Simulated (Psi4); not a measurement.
# Si2NH6Cl (SMILES N[SiH]([SiH3])Cl): MP3/6-31G(d) (spherical functions), part 2 of 2

Psi4 1.11. The steps go on from the part before.

**3. The distorted shape at the same level**

Contents of run.py:

```python
import psi4

psi4.set_memory(2200000000)
psi4.set_num_threads(1)
psi4.core.set_output_file('clh6nsi2.out', False)

m = psi4.geometry("""
N
Si 1 1.705634
Si 2 2.336297 1 109.44772
Cl 2 2.083387 1 114.54272 3 119.01357
H 1 1.007509 2 120.48504 4 71.57863
H 1 1.008073 5 111.11423 2 148.78875
H 2 1.48231 1 107.10852 5 -172.32826
H 3 2.2285 2 110.21151 7 -67.03577
H 3 1.489056 8 109.02835 2 119.35608
H 3 1.487594 9 108.72324 8 -119.10603
units angstrom
symmetry c1
no_reorient
no_com
""")

psi4.set_options({
    'basis': '6-31G*',
    'puream': True,
    'e_convergence': 1e-09,
    'd_convergence': 1e-08,
    'scf_type': 'pk',
    'num_frozen_docc': 16,
    'mp_type': 'conv',
})

e, wfn = psi4.energy('mp3', return_wfn=True)
print(f'mp3 energy: {e:.10f} Eh')
```

On the command line:

```console
$ python run.py
```

clh6nsi2.out:

```text
=> Loading Basis Set <=

    Name: 6-31G*
    Role: ORBITAL
    Keyword: BASIS

         ---------------------------------------------------------
                                   SCF
                              RHF Reference
                        1 Threads,   2098 MiB Core
         ---------------------------------------------------------

  ==> Geometry <==

    Molecular point group: c1
    Full point group: C1

    Geometry (in Angstrom), charge = 0, multiplicity = 1:

       Center              X                  Y                   Z               Mass
    ------------   -----------------  -----------------  -----------------  -----------------
         N           -0.516781181664     0.329238769357    -1.955212048489    14.003074004430
         SI          -0.516781181664     0.329238769357    -0.249578048489    27.976926534650
         SI          -0.516781181664    -1.873762401983     0.528284093077    27.976926534650
         CL           1.140542630548     1.248421555457     0.615801740380    34.968852682000
         H            0.122680582082    -0.258057179905    -2.466334837816     1.007825032230
         H           -0.718148147215     1.175823712095    -2.464089689228     1.007825032230
         H           -1.678798547715     1.139671919913     0.186491539509     1.007825032230
         H           -0.247109523862    -1.909282144733     2.740122196297     1.007825032230
         H            0.610410272188    -2.608076854905    -0.110080600283     1.007825032230
         H           -1.791109566235    -2.556029590205     0.176809256158     1.007825032230

  Running in c1 symmetry.

  Rotational constants: A =      0.12744  B =      0.07376  C =      0.05133 [cm^-1]
  Rotational constants: A =   3820.66703  B =   2211.31023  C =   1538.83941 [MHz]
  Nuclear repulsion =  271.850135060011496

  Charge       = 0
  Multiplicity = 1
  Electrons    = 58
  Nalpha       = 29
  Nbeta        = 29

  ==> Algorithm <==

  SCF Algorithm Type is PK.
  DIIS enabled.
  MOM disabled.
  Fractional occupation disabled.
  Guess Type is SAD.
  Energy threshold   = 1.00e-09
  Density threshold  = 1.00e-08
  Integral threshold = 1.00e-12

  ==> Primary Basis <==

  Basis Set: 6-31G*
    Blend: 6-31G*
    Number of shells: 42
    Number of basis functions: 80
    Number of Cartesian functions: 84
    Spherical Harmonics?: true
    Max angular momentum: 2

  ==> Integral Setup <==

  Using in-core PK algorithm.
   Calculation information:
      Number of atoms:                  10
      Number of AO shells:              42
      Number of primitives:            120
      Number of atomic orbitals:        84
      Number of basis functions:        80

      Integral cutoff                 1.00e-12
      Number of threads:                 1

  Performing in-core PK
  Using 10500840 doubles for integral storage.
  We computed 345713 shell quartets total.
  Whereas there are 408156 unique shell quartets.

  ==> DiskJK: Disk-Based J/K Matrices <==

    J tasked:                  Yes
    K tasked:                  Yes
    wK tasked:                  No
    Memory [MiB]:             1573
    Schwarz Cutoff:          1E-12

  Minimum eigenvalue in the overlap matrix is 6.4805888688E-03.
  Reciprocal condition number of the overlap matrix is 1.4393473669E-03.
    Using symmetric orthogonalization.

  ==> Pre-Iterations <==

  SCF Guess: Superposition of Atomic Densities via on-the-fly atomic UHF (no occupation information).

   -------------------------
    Irrep   Nso     Nmo
   -------------------------
     A         80      80
   -------------------------
    Total      80      80
   -------------------------

  ==> Iterations <==

                        Total Energy        Delta E     RMS |[F,P]|

   @RHF iter SAD: -1094.41019595900480   -1.09441e+03   0.00000e+00
   @RHF iter   1: -1095.13664664135013   -7.26451e-01   5.03001e-03 DIIS/ADIIS
   @RHF iter   2: -1095.21807791744868   -8.14313e-02   2.62641e-03 DIIS/ADIIS
   @RHF iter   3: -1095.23865411842166   -2.05762e-02   4.69597e-04 DIIS/ADIIS
   @RHF iter   4: -1095.24018962173545   -1.53550e-03   9.85644e-05 DIIS
   @RHF iter   5: -1095.24025811317892   -6.84914e-05   1.92572e-05 DIIS
   @RHF iter   6: -1095.24026161854954   -3.50537e-06   4.11903e-06 DIIS
   @RHF iter   7: -1095.24026177074825   -1.52199e-07   1.18199e-06 DIIS
   @RHF iter   8: -1095.24026178334861   -1.26004e-08   2.79951e-07 DIIS
   @RHF iter   9: -1095.24026178405938   -7.10770e-10   7.77997e-08 DIIS
   @RHF iter  10: -1095.24026178412896   -6.95763e-11   1.92013e-08 DIIS
   @RHF iter  11: -1095.24026178413328   -4.32010e-12   4.73073e-09 DIIS
  Energy and wave function converged.

  ==> Post-Iterations <==

    Orbital Energies [Eh]
    ---------------------

    Doubly Occupied:

       1A   -104.797238     2A    -68.819637     3A    -68.804581
       4A    -15.566344     5A    -10.539045     6A     -8.007072
       7A     -8.004686     8A     -8.004656     9A     -6.176511
      10A     -6.163609    11A     -4.282852    12A     -4.281893
      13A     -4.281610    14A     -4.268580    15A     -4.268542
      16A     -4.268255    17A     -1.166925    18A     -1.085186
      19A     -0.756927    20A     -0.696444    21A     -0.676273
      22A     -0.579291    23A     -0.534619    24A     -0.502911
      25A     -0.490728    26A     -0.456304    27A     -0.429979
      28A     -0.415847    29A     -0.375986

    Virtual:

      30A      0.065032    31A      0.124728    32A      0.142475
      33A      0.166235    34A      0.201272    35A      0.224388
      36A      0.253370    37A      0.261876    38A      0.272119
      39A      0.323938    40A      0.360839    41A      0.376546
      42A      0.389049    43A      0.409002    44A      0.461648
      45A      0.516510    46A      0.548356    47A      0.595401
      48A      0.661785    49A      0.680657    50A      0.724565
      51A      0.748564    52A      0.796891    53A      0.816042
      54A      0.860811    55A      0.870669    56A      0.876681
      57A      0.884408    58A      0.907580    59A      0.951506
      60A      1.065835    61A      1.073991    62A      1.141368
      63A      1.156280    64A      1.162059    65A      1.177511
      66A      1.190626    67A      1.221633    68A      1.246750
      69A      1.255800    70A      1.284556    71A      1.374674
      72A      1.423962    73A      1.449126    74A      1.509295
      75A      1.603876    76A      1.994776    77A      2.113054
      78A      2.456421    79A      2.676886    80A      2.747636

    Final Occupation by Irrep:
              A
    DOCC [    29 ]
    NA   [    29 ]
    NB   [    29 ]

  @RHF Final Energy: -1095.24026178413328

   => Energetics <=

    Nuclear Repulsion Energy =            271.8501350600114961
    One-Electron Energy =               -2056.7757319114934944
    Two-Electron Energy =                 689.6853350673486602
    Total Energy =                      -1095.2402617841332813

Computation Completed

Properties will be evaluated at   0.000000,   0.000000,   0.000000 [a0]

Properties computed using the SCF density matrix

 Multipole Moments:

 ------------------------------------------------------------------------------------
     Multipole            Electronic (a.u.)      Nuclear  (a.u.)        Total (a.u.)
 ------------------------------------------------------------------------------------

 L = 1.  Multiply by 2.5417464519 to convert [e a0] to [Debye]
 Dipole X            :          4.0982718           -4.5357047           -0.4374329
 Dipole Y            :          5.7596829           -5.8797754           -0.1200926
 Dipole Z            :          0.9975186           -2.3679256           -1.3704070
 Magnitude           :                                                    1.4435321

 ------------------------------------------------------------------------------------

	total time  =          2 seconds =       0.03 minutes
 MINTS: Wrapper to libmints.

   Calculation information:
      Number of threads:                 1
      Number of atoms:                  10
      Number of AO shells:              42
      Number of SO shells:              42
      Number of primitives:            120
      Number of atomic orbitals:        84
      Number of basis functions:        80

      Number of irreps:                  1
      Integral cutoff                 1.00e-12
      Number of functions per irrep: [  80 ]

 OEINTS: Overlap, kinetic, potential, dipole, and quadrupole integrals
         stored in file 35.

      Computing two-electron integrals...done
      Computed 4219877 non-zero two-electron integrals.
        Stored in file 33.

  Module OCC Options:
  ----------------------------------------------------------------------------
  ACTIVE                        => (empty)
  BASIS_RELATIVISTIC            => (empty)
  BENCH                         => (empty)
  CACHELEVEL                    => (empty)
  CCL_ENERGY                    => (empty)
  CC_MAXITER                    => (empty)
  CC_TYPE                       => (empty)
  CEPA_OS_SCALE                 => (empty)
  CEPA_SOS_SCALE                => (empty)
  CEPA_SS_SCALE                 => (empty)
  CEPA_TYPE                     => (empty)
  CI_TYPE                       => (empty)
  CUBEPROP_BASIS_FUNCTIONS      => (empty)
  CUBEPROP_FILEPATH             => (empty)
  CUBEPROP_ISOCONTOUR_THRESHOLD => (empty)
  CUBEPROP_ORBITALS             => (empty)
  CUBEPROP_TASKS                => (empty)
  CUBIC_BASIS_TOLERANCE         => (empty)
  CUBIC_BLOCK_MAX_POINTS        => (empty)
  CUBIC_GRID_OVERAGE            => (empty)
  CUBIC_GRID_SPACING            => (empty)
  CUTOFF                        => (empty)
  DDX                           => (empty)
  DEBUG                         => (empty)
  DERTYPE                       => (empty)
  DF_BASIS_CC                   => (empty)
  DIE_IF_NOT_CONVERGED          => (empty)
  DIIS_MAX_VECS                 => (empty)
  DIIS_MIN_VECS                 => (empty)
  DKH_ORDER                     => (empty)
  DOCC                          => (empty)
  DO_DIIS                       => (empty)
  DO_LEVEL_SHIFT                => (empty)
  DO_SCS                        => (empty)
  DO_SOS                        => (empty)
  E3_SCALE                      => (empty)
  EA_POLES                      => (empty)
  EKT_EA                        => (empty)
  EKT_IP                        => (empty)
  EP_EA_POLES                   => (empty)
  EP_IP_POLES                   => (empty)
  EP_MAXITER                    => (empty)
  EXTERNAL_POTENTIAL_SYMMETRY   => (empty)
  E_CONVERGENCE                 => 1e-09           !
  FREEZE_CORE                   => (empty)
  FREEZE_CORE_POLICY            => (empty)
  FROZEN_DOCC                   => (empty)
  FROZEN_UOCC                   => (empty)
  INTEGRAL_PACKAGE              => (empty)
  IP_POLES                      => (empty)
  LEVEL_SHIFT                   => (empty)
  LITERAL_CFOUR                 => (empty)
  LS_THC_BASIS_TOLERANCE        => (empty)
  LS_THC_DF                     => (empty)
  LS_THC_PRUNING_SCHEME         => (empty)
  LS_THC_RADIAL_POINTS          => (empty)
  LS_THC_SPHERICAL_POINTS       => (empty)
  LS_THC_S_EPSILON              => (empty)
  LS_THC_WEIGHTS_TOLERANCE      => (empty)
  MAT_NUM_COLUMN_PRINT          => (empty)
  MAX_MOGRAD_CONVERGENCE        => (empty)
  MAX_RADIAL_MOMENT             => (empty)
  MBIS_D_CONVERGENCE            => (empty)
  MBIS_MAXITER                  => (empty)
  MBIS_PRUNING_SCHEME           => (empty)
  MBIS_RADIAL_POINTS            => (empty)
  MBIS_SPHERICAL_POINTS         => (empty)
  MOGRAD_DAMPING                => (empty)
  MOLDEN_WITH_VIRTUAL           => (empty)
  MO_MAXITER                    => (empty)
  MO_READ                       => (empty)
  MO_STEP_MAX                   => (empty)
  MO_WRITE                      => (empty)
  MP2_OS_SCALE                  => (empty)
  MP2_SOS_SCALE                 => (empty)
  MP2_SOS_SCALE2                => (empty)
  MP2_SS_SCALE                  => (empty)
  MP2_TYPE                      => (empty)
  MP_TYPE                       => CONV            !
  NAT_ORBS                      => (empty)
  NUM_FROZEN_DOCC               => 16              !
  NUM_FROZEN_UOCC               => (empty)
  NUM_GPUS                      => (empty)
  OCC_ORBS_PRINT                => (empty)
  OEPROP                        => (empty)
  OPT_METHOD                    => (empty)
  ORBITAL_OPTIMIZER_PACKAGE     => (empty)
  ORB_OPT                       => FALSE           !
  ORB_RESP_SOLVER               => (empty)
  ORTH_TYPE                     => (empty)
  OS_SCALE                      => (empty)
  PARENT_SYMMETRY               => (empty)
  PCG_BETA_TYPE                 => (empty)
  PCG_CONVERGENCE               => (empty)
  PCG_MAXITER                   => (empty)
  PCM                           => (empty)
  PE                            => (empty)
  PRINT                         => (empty)
  PRINT_NOONS                   => (empty)
  PROPERTIES                    => (empty)
  PROPERTIES_ORIGIN             => (empty)
  PUREAM                        => TRUE            !
  QC_MODULE                     => (empty)
  RAS1                          => (empty)
  RAS2                          => (empty)
  RAS3                          => (empty)
  RAS4                          => (empty)
  RELATIVISTIC                  => (empty)
  RELAXED                       => (empty)
  REMP_A                        => (empty)
  RESTRICTED_DOCC               => (empty)
  RESTRICTED_UOCC               => (empty)
  RMS_MOGRAD_CONVERGENCE        => (empty)
  R_CONVERGENCE                 => (empty)
  SCF_TYPE                      => PK              !
  SCREENING                     => (empty)
  SCS_TYPE                      => (empty)
  SOCC                          => (empty)
  SOS_TYPE                      => (empty)
  SPIN_SCALE_TYPE               => NONE            !
  SS_SCALE                      => (empty)
  SYMMETRIZE                    => (empty)
  TPDM_ABCD_TYPE                => (empty)
  WFN                           => (empty)
  WFN_TYPE                      => OMP3            !
  WRITER_FILE_LABEL             => (empty)
  ZORA_BASIS_TOLERANCE          => (empty)
  ZORA_NR_DEBUG                 => (empty)
  ZORA_PRUNING_SCHEME           => (empty)
  ZORA_RADIAL_POINTS            => (empty)
  ZORA_SPHERICAL_POINTS         => (empty)

 ==============================================================================
 ==============================================================================
 ==============================================================================

                             MP3

 ==============================================================================
 ==============================================================================
 ==============================================================================

	MO spaces per irreps...

	IRREP   FC    OCC   VIR  FV
	==============================
	   A    16    13    51    0
	==============================

	Computing MP2 energy using SCF MOs (Canonical MP2)...
	==============================================================================
	Nuclear Repulsion Energy (a.u.)    :   271.85013506001150
	SCF Energy (a.u.)                  : -1095.24026178413328
	REF Energy (a.u.)                  : -1095.24026178413328
	Alpha-Alpha Contribution (a.u.)    :    -0.05211841810918
	Alpha-Beta Contribution (a.u.)     :    -0.34929805355287
	Beta-Beta Contribution (a.u.)      :    -0.05211841810918
	Scaled_SS Correlation Energy (a.u.):    -0.03474561207279
	Scaled_OS Correlation Energy (a.u.):    -0.41915766426344
	SCS-MP2 Total Energy (a.u.)        : -1095.69416506046923
	SOS-MP2 Total Energy (a.u.)        : -1095.69434925375208
	SCSN-MP2 Total Energy (a.u.)       : -1095.42371861587776
	SCS-MP2-VDW Total Energy (a.u.)    : -1095.73948171079019
	SOS-PI-MP2 Total Energy (a.u.)     : -1095.72927905910728
	MP2 Correlation Energy (a.u.)      :    -0.45353488977124
	MP2 Total Energy (a.u.)            : -1095.69379667390444
	==============================================================================

	Computing MP3 energy using SCF MOs (Canonical MP3)...
	==============================================================================
	Nuclear Repulsion Energy (a.u.)    :   271.85013506001150
	SCF Energy (a.u.)                  : -1095.24026178413328
	REF Energy (a.u.)                  : -1095.24026178413328
	Alpha-Alpha Contribution (a.u.)    :    -0.05130651675154
	Alpha-Beta Contribution (a.u.)     :    -0.39802513321151
	Beta-Beta Contribution (a.u.)      :    -0.05130651675154
	MP2.5 Correlation Energy (a.u.)    :    -0.47708652824292
	MP2.5 Total Energy (a.u.)          : -1095.71734831237609
	SCS-MP3 Total Energy (a.u.)        : -1095.70594087970517
	3rd Order Energy (a.u.)            :    -0.04710327694352
	MP3 Correlation Energy (a.u.)      :    -0.50063816671458
	MP3 Total Energy (a.u.)            : -1095.74089995084796
	==============================================================================

	total time  =          1 seconds =       0.02 minutes
```

Standard output:

```text
mp3 energy: -1095.7408999508 Eh
```

Run time: 4.5 s. Hardware: 1 thread of AMD EPYC 9R45 (Zen 5), shared host; peak memory 0.41 GiB.

**4. Outcome**

What follows sums up all 2 parts.

Level: MP3/6-31G* (spherical functions), 16 core orbitals frozen.

```
                                                          quantity           value
                                         first shape: total energy  -1095.81356 Eh
                  first shape: HOMO energy (Hartree–Fock orbitals)       -10.79 eV
                  first shape: LUMO energy (Hartree–Fock orbitals)         3.31 eV
                first shape: HOMO–LUMO gap (Hartree–Fock orbitals)        14.10 eV
         first shape: correlation energy (16 core orbitals frozen)      -490.0 mEh
                                     distorted shape: total energy  -1095.74090 Eh
              distorted shape: HOMO energy (Hartree–Fock orbitals)       -10.23 eV
              distorted shape: LUMO energy (Hartree–Fock orbitals)         1.77 eV
            distorted shape: HOMO–LUMO gap (Hartree–Fock orbitals)        12.00 eV
     distorted shape: correlation energy (16 core orbitals frozen)      -500.6 mEh
energy change with the Si3–H8 bond stretched from 1.486 to 2.228 Å        1.977 eV
```

In words: With the Si3–H8 bond stretched from 1.486 to 2.228 Å the energy rises by 1.98 eV (191 kJ/mol). The first shape isn't relaxed at this level, so the change isn't measured from a minimum.
